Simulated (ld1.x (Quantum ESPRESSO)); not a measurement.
# At: generating and testing a TM potential, part 2 of 2

Do these settings give a usable potential? It is generated, then checked for transferability, scattering, ghosts and hardness.

ld1.x (Quantum ESPRESSO) 7.5; PBE, scalar-relativistic. Earlier steps stand in the parts before.

**3. Transferability test**

Contents of At.test.in:

```
 &input
   title='At', zed=85., rel=1, dft='PBE', iswitch=2,
   config='[Xe] 4f14 5d10 5f-2 6s2 6p5'
 /
 &test
   file_pseudo='At.UPF', nconf=8,
   configts(1)='5d10 6s2 6p5',
   configts(2)='5d10 6s2 6p4',
   configts(3)='5d10 6s2 6p3',
   configts(4)='5d10 6s2 6p2',
   configts(5)='5d10 6s1 6p5',
   configts(6)='5d10 6s2 6p1',
   configts(7)='5d10 6s1 6p6',
   configts(8)='5d10 6s2 6p4.5'
 /
```

Started as:

```bash
$ ld1.x < At.test.in > At.test.out
```

At.test.out, the pseudopotential blocks:

```text
     ---------------------- Testing the pseudopotential ----------------------

     At
     scalar relativistic calculation

     atomic number is 85.00   valence charge is 17.00
     dft =PBE   lsd =0 sic =0 latt =0  beta=0.20 tr2=1.0E-14
     mesh =1285 r(mesh) = 100.21809 xmin = -7.00 dx = 0.01250

     n l     nl             e AE (Ry)        e PS (Ry)    De AE-PS (Ry)
     3 2     5D   1(10.00)       -2.91229       -2.91229        0.00001
     1 0     6S   1( 2.00)       -1.42396       -1.42397        0.00001
     2 1     6P   1( 5.00)       -0.49001       -0.49000       -0.00001

     eps = 7.5E-16  iter = 16

     Etot =  -45735.860677 Ry,  -22867.930339 Ha, -622268.085088 eV
     Etotps =  -190.514515 Ry,     -95.257258 Ha,   -2592.082033 eV

     Ekin =      96.442839 Ry,      48.221419 Ha,    1312.171671 eV
     Encl =    -313.038929 Ry,    -156.519464 Ha,   -4259.111597 eV
     Ehrt =     161.895264 Ry,      80.947632 Ha,    2202.697282 eV
     Ecxc =     -19.273147 Ry,      -9.636573 Ha,    -262.224523 eV
     Epseu=    -116.540543 Ry,     -58.270272 Ha,   -1585.614866 eV

     ---------------------- End of pseudopotential test ----------------------

     ---------------------- Testing the pseudopotential ----------------------

     At
     scalar relativistic calculation

     atomic number is 85.00   valence charge is 17.00
     dft =PBE   lsd =0 sic =0 latt =0  beta=0.20 tr2=1.0E-14
     mesh =1285 r(mesh) = 100.21809 xmin = -7.00 dx = 0.01250

     n l     nl             e AE (Ry)        e PS (Ry)    De AE-PS (Ry)
     3 2     5D   1(10.00)       -3.57084       -3.56739       -0.00345
     1 0     6S   1( 2.00)       -2.04817       -2.04727       -0.00091
     2 1     6P   1( 4.00)       -1.06332       -1.06287       -0.00045

     eps = 4.5E-15  iter = 13

     Etot =  -45735.090097 Ry,  -22867.545049 Ha, -622257.600817 eV
     Etotps =  -189.743760 Ry,     -94.871880 Ha,   -2581.595376 eV
     dEtot_ae =       0.770580 Ry
     dEtot_ps =       0.770755 Ry,   Delta E=      -0.000175 Ry

     Ekin =      96.209914 Ry,      48.104957 Ha,    1309.002564 eV
     Encl =    -301.813716 Ry,    -150.906858 Ha,   -4106.384798 eV
     Ehrt =     151.355085 Ry,      75.677543 Ha,    2059.290843 eV
     Ecxc =     -18.729602 Ry,      -9.364801 Ha,    -254.829216 eV
     Epseu=    -116.765442 Ry,     -58.382721 Ha,   -1588.674769 eV

     ---------------------- End of pseudopotential test ----------------------

     ---------------------- Testing the pseudopotential ----------------------

     At
     scalar relativistic calculation

     atomic number is 85.00   valence charge is 17.00
     dft =PBE   lsd =0 sic =0 latt =0  beta=0.20 tr2=1.0E-14
     mesh =1285 r(mesh) = 100.21809 xmin = -7.00 dx = 0.01250

     n l     nl             e AE (Ry)        e PS (Ry)    De AE-PS (Ry)
     3 2     5D   1(10.00)       -4.31089       -4.30289       -0.00800  !
     1 0     6S   1( 2.00)       -2.73701       -2.73484       -0.00218
     2 1     6P   1( 3.00)       -1.69580       -1.69471       -0.00109

     eps = 8.4E-15  iter = 11

     Etot =  -45733.715500 Ry,  -22866.857750 Ha, -622238.898465 eV
     Etotps =  -188.369237 Ry,     -94.184618 Ha,   -2562.894029 eV
     dEtot_ae =       2.145177 Ry
     dEtot_ps =       2.145279 Ry,   Delta E=      -0.000101 Ry

     Ekin =      95.877928 Ry,      47.938964 Ha,    1304.485667 eV
     Encl =    -289.188434 Ry,    -144.594217 Ha,   -3934.609091 eV
     Ehrt =     140.223770 Ry,      70.111885 Ha,    1907.841587 eV
     Ecxc =     -18.114901 Ry,      -9.057451 Ha,    -246.465786 eV
     Epseu=    -117.167600 Ry,     -58.583800 Ha,   -1594.146405 eV

     ---------------------- End of pseudopotential test ----------------------

     ---------------------- Testing the pseudopotential ----------------------

     At
     scalar relativistic calculation

     atomic number is 85.00   valence charge is 17.00
     dft =PBE   lsd =0 sic =0 latt =0  beta=0.20 tr2=1.0E-14
     mesh =1285 r(mesh) = 100.21809 xmin = -7.00 dx = 0.01250

     n l     nl             e AE (Ry)        e PS (Ry)    De AE-PS (Ry)
     3 2     5D   1(10.00)       -5.11648       -5.10357       -0.01291  !
     1 0     6S   1( 2.00)       -3.47531       -3.47174       -0.00357
     2 1     6P   1( 2.00)       -2.37418       -2.37247       -0.00170

     eps = 1.6E-15  iter = 13

     Etot =  -45731.684975 Ry,  -22865.842487 Ha, -622211.271761 eV
     Etotps =  -186.339085 Ry,     -93.169542 Ha,   -2535.272403 eV
     dEtot_ae =       4.175703 Ry
     dEtot_ps =       4.175431 Ry,   Delta E=       0.000272 Ry

     Ekin =      95.466903 Ry,      47.733451 Ha,    1298.893384 eV
     Encl =    -275.431427 Ry,    -137.715713 Ha,   -3747.435469 eV
     Ehrt =     128.842613 Ry,      64.421306 Ha,    1752.993048 eV
     Ecxc =     -17.454071 Ry,      -8.727035 Ha,    -237.474731 eV
     Epseu=    -117.763103 Ry,     -58.881551 Ha,   -1602.248634 eV

     ---------------------- End of pseudopotential test ----------------------

     ---------------------- Testing the pseudopotential ----------------------

     At
     scalar relativistic calculation

     atomic number is 85.00   valence charge is 17.00
     dft =PBE   lsd =0 sic =0 latt =0  beta=0.20 tr2=1.0E-14
     mesh =1285 r(mesh) = 100.21809 xmin = -7.00 dx = 0.01250

     n l     nl             e AE (Ry)        e PS (Ry)    De AE-PS (Ry)
     3 2     5D   1(10.00)       -3.68825       -3.68357       -0.00468
     1 0     6S   1( 1.00)       -2.12156       -2.11966       -0.00190
     2 1     6P   1( 5.00)       -1.11603       -1.11495       -0.00107

     eps = 4.2E-15  iter = 20

     Etot =  -45734.094983 Ry,  -22867.047492 Ha, -622244.061601 eV
     Etotps =  -188.749101 Ry,     -94.374551 Ha,   -2568.062350 eV
     dEtot_ae =       1.765694 Ry
     dEtot_ps =       1.765414 Ry,   Delta E=       0.000280 Ry

     Ekin =      96.904619 Ry,      48.452309 Ha,    1318.454506 eV
     Encl =    -299.779785 Ry,    -149.889892 Ha,   -4078.711754 eV
     Ehrt =     149.798931 Ry,      74.899465 Ha,    2038.118283 eV
     Ecxc =     -18.569801 Ry,      -9.284901 Ha,    -252.655017 eV
     Epseu=    -117.103065 Ry,     -58.551533 Ha,   -1593.268368 eV

     ---------------------- End of pseudopotential test ----------------------

     ---------------------- Testing the pseudopotential ----------------------

     At
     scalar relativistic calculation

     atomic number is 85.00   valence charge is 17.00
     dft =PBE   lsd =0 sic =0 latt =0  beta=0.20 tr2=1.0E-14
     mesh =1285 r(mesh) = 100.21809 xmin = -7.00 dx = 0.01250

     n l     nl             e AE (Ry)        e PS (Ry)    De AE-PS (Ry)
     3 2     5D   1(10.00)       -5.97766       -5.96050       -0.01715  !
     1 0     6S   1( 2.00)       -4.25365       -4.24885       -0.00480
     2 1     6P   1( 1.00)       -3.09022       -3.08824       -0.00198

     eps = 3.1E-16  iter = 18

     Etot =  -45728.957083 Ry,  -22864.478542 Ha, -622174.156906 eV
     Etotps =  -183.611665 Ry,     -91.805832 Ha,   -2498.163966 eV
     dEtot_ae =       6.903594 Ry
     dEtot_ps =       6.902851 Ry,   Delta E=       0.000743 Ry

     Ekin =      94.995558 Ry,      47.497779 Ha,    1292.480409 eV
     Encl =    -260.703596 Ry,    -130.351798 Ha,   -3547.053125 eV
     Ehrt =     117.430017 Ry,      58.715008 Ha,    1597.716769 eV
     Ecxc =     -16.765355 Ry,      -8.382678 Ha,    -228.104276 eV
     Epseu=    -118.568288 Ry,     -59.284144 Ha,   -1613.203744 eV

     ---------------------- End of pseudopotential test ----------------------

     ---------------------- Testing the pseudopotential ----------------------

     At
     scalar relativistic calculation

     atomic number is 85.00   valence charge is 17.00
     dft =PBE   lsd =0 sic =0 latt =0  beta=0.20 tr2=1.0E-14
     mesh =1285 r(mesh) = 100.21809 xmin = -7.00 dx = 0.01250

     n l     nl             e AE (Ry)        e PS (Ry)    De AE-PS (Ry)
     3 2     5D   1(10.00)       -3.02569       -3.02488       -0.00081
     1 0     6S   1( 1.00)       -1.49306       -1.49237       -0.00069
     2 1     6P   1( 6.00)       -0.53576       -0.53532       -0.00044

     eps = 3.1E-15  iter = 16

     Etot =  -45734.915100 Ry,  -22867.457550 Ha, -622255.219860 eV
     Etotps =  -189.568868 Ry,     -94.784434 Ha,   -2579.215845 eV
     dEtot_ae =       0.945577 Ry
     dEtot_ps =       0.945647 Ry,   Delta E=      -0.000071 Ry

     Ekin =      97.128818 Ry,      48.564409 Ha,    1321.504889 eV
     Encl =    -311.060428 Ry,    -155.530214 Ha,   -4232.192722 eV
     Ehrt =     160.369796 Ry,      80.184898 Ha,    2181.942231 eV
     Ecxc =     -19.126340 Ry,      -9.563170 Ha,    -260.227112 eV
     Epseu=    -116.880714 Ry,     -58.440357 Ha,   -1590.243131 eV

     ---------------------- End of pseudopotential test ----------------------

     ---------------------- Testing the pseudopotential ----------------------

     At
     scalar relativistic calculation

     atomic number is 85.00   valence charge is 17.00
     dft =PBE   lsd =0 sic =0 latt =0  beta=0.20 tr2=1.0E-14
     mesh =1285 r(mesh) = 100.21809 xmin = -7.00 dx = 0.01250

     n l     nl             e AE (Ry)        e PS (Ry)    De AE-PS (Ry)
     3 2     5D   1(10.00)       -3.22997       -3.22842       -0.00155
     1 0     6S   1( 2.00)       -1.72665       -1.72626       -0.00039
     2 1     6P   1( 4.50)       -0.76812       -0.76792       -0.00020

     eps = 1.6E-15  iter = 16

     Etot =  -45735.547077 Ry,  -22867.773539 Ha, -622263.818345 eV
     Etotps =  -190.200807 Ry,     -95.100404 Ha,   -2587.813813 eV
     dEtot_ae =       0.313600 Ry
     dEtot_ps =       0.313708 Ry,   Delta E=      -0.000109 Ry

     Ekin =      96.340145 Ry,      48.170073 Ha,    1310.774455 eV
     Encl =    -307.625081 Ry,    -153.812540 Ha,   -4185.452448 eV
     Ehrt =     156.728361 Ry,      78.364181 Ha,    2132.397985 eV
     Ecxc =     -19.012276 Ry,      -9.506138 Ha,    -258.675197 eV
     Epseu=    -116.631956 Ry,     -58.315978 Ha,   -1586.858608 eV

     ---------------------- End of pseudopotential test ----------------------
```

Excitation and ionisation energies from 5d10 6s2 6p5, with the error of the potential.

| valence configuration | charge | ΔE all-electron (eV) | error AE − PS (meV) |
| --- | --- | --- | --- |
| 5d10 6s2 6p4 | +1 | 10.484 | -2.4 |
| 5d10 6s2 6p3 | +2 | 29.187 | -1.4 |
| 5d10 6s2 6p2 | +3 | 56.813 | +3.7 |
| 5d10 6s1 6p5 | +1 | 24.023 | +3.8 |
| 5d10 6s2 6p1 | +4 | 93.928 | +10 |
| 5d10 6s1 6p6 | 0 | 12.865 | -1.0 |
| 5d10 6s2 6p4.5 | +0.5 | 4.267 | -1.5 |

**4. Does it scatter like the atom?**

Taken from the files of the generation run. The phase is arctan(r·u′/u) with u = r·R, unwrapped, with energies in Ry. A pole is an energy at which the radial function vanishes at the test radius. The pseudo phase is shifted by a multiple of π to meet the all-electron one at the reference energy. Levels narrower than the energy grid can be missing from the poles. The last column is the largest difference on the grid between −1 and +1 Ry.

| channel | radius (bohr) | reference (Ry) | poles AE | poles PS | window around the reference with phases within 0.05 rad (Ry) | largest difference near zero (rad) |
| --- | --- | --- | --- | --- | --- | --- |
| s | 1.89 | -1.42 | 3.06 | 2.59 | below 4.2 | 0.012 |
| p | 1.89 | -0.49 | none | 4.90 | below 1.1 | 0.048 |
| d | 1.89 | -2.91 | -2.31 | -2.29 | below 1.0 | 0.051 |
| f | 1.89 | 0.50 | 4.21 | 4.50 | the whole range | 0.002 |

Phases (rad) along the scan:

| E (Ry) | d AE | d PS | s AE | s PS |
| --- | --- | --- | --- | --- |
| -5.00 | 1.243 | 1.250 | 1.213 | 1.207 |
| -4.48 | 1.177 | 1.185 | 1.168 | 1.161 |
| -3.96 | 1.023 | 1.037 | 1.103 | 1.096 |
| -3.44 | 0.338 | 0.364 | 1.007 | 0.999 |
| -2.92 | -1.225 | -1.225 | 0.850 | 0.842 |
| -2.40 | -1.544 | -1.541 | 0.567 | 0.560 |
| -1.88 | -1.652 | -1.644 | 0.061 | 0.058 |
| -1.36 | -1.712 | -1.701 | -0.552 | -0.552 |
| -0.84 | -1.757 | -1.742 | -0.961 | -0.963 |
| -0.32 | -1.797 | -1.776 | -1.183 | -1.189 |
| 0.20 | -1.839 | -1.808 | -1.312 | -1.320 |
| 0.72 | -1.885 | -1.843 | -1.395 | -1.406 |
| 1.24 | -1.942 | -1.881 | -1.452 | -1.466 |
| 1.76 | -2.017 | -1.926 | -1.496 | -1.513 |
| 2.28 | -2.124 | -1.982 | -1.530 | -1.551 |
| 2.80 | -2.292 | -2.057 | -1.558 | -1.584 |
| 3.32 | -2.575 | -2.160 | -1.582 | -1.615 |
| 3.84 | -3.036 | -2.311 | -1.604 | -1.646 |
| 4.36 | -3.579 | -2.544 | -1.625 | -1.679 |
| 4.88 | -3.973 | -2.897 | -1.644 | -1.717 |

**5. Plane-wave convergence, by spherical Bessel functions**

A separate test, outside the generator: the pseudo-atom's Hamiltonian at the reference potential is diagonalised in spherical Bessel functions j_l(qr) that vanish at 20 bohr, with q² up to the cutoff.

All-electron valence levels (Ry): 6p -0.4900, 5d -2.9123, 6s -1.4240. The lowest levels of each channel (Ry) by cutoff; the last column sums, over occupied levels, occupation times the distance from the level at 400 Ry. A positive value at high cutoff is not a bound level.

| cutoff (Ry) | p #1 | d #1 | f #1 | s #1 | Σ f·Δε (mRy) |
| --- | --- | --- | --- | --- | --- |
| 8 | -0.4208 | -0.2522 | 0.1138 | -1.3417 | 27111.6 |
| 21 | -0.4526 | -1.7267 | 0.1138 | -1.4071 | 12077.2 |
| 40 | -0.4887 | -2.8448 | 0.1138 | -1.4224 | 685.3 |
| 70 | -0.4897 | -2.9065 | 0.1138 | -1.4238 | 59.7 |
| 110 | -0.4899 | -2.9119 | 0.1138 | -1.4240 | 4.9 |
| 160 | -0.4900 | -2.9122 | 0.1138 | -1.4240 | 0.9 |
| 200 | -0.4900 | -2.9123 | 0.1138 | -1.4240 | 0.1 |
| 400 | -0.4900 | -2.9123 | 0.1138 | -1.4240 | 0.0 |

The sum stays within 10 mRy from 110 Ry and within 1 mRy from 160 Ry. The sum leaves out empty levels, which can need more. Ghost test: no level below the all-electron spectrum of its channel (p, d, f, s tested).

**6. Outcome**

This closing draws on all 2 parts.

```
                                                quantity                      value
               cutoffs for 10 and 1 mRy, occupied levels          110 Ry and 160 Ry
                                            bound ghosts                 none found
                            largest test error (AE − PS)  +10 meV, for 5d10 6s2 6p1
largest phase difference near zero energy, channels read                  0.051 rad
```

The worst unpolarised test, 5d10 6s2 6p1, is off by 10 meV on 93.9 eV; by total energies transferability rates as good. The potential is hard: the looser tolerance needs 110 Ry. The slowest occupied level is 5d: taken alone it needs 110 Ry to come within 1 mRy, against 55 Ry for 6s. No bound ghost shows below the valence levels. Of the channels read, d scatters worst near zero energy, by up to 0.05 rad. These are tests on the free atom; a crystal test is still owed.

Run time: the run behind this took 1.9 s on one thread of Arm Neoverse V1. The machine was shared, so the time is rough.
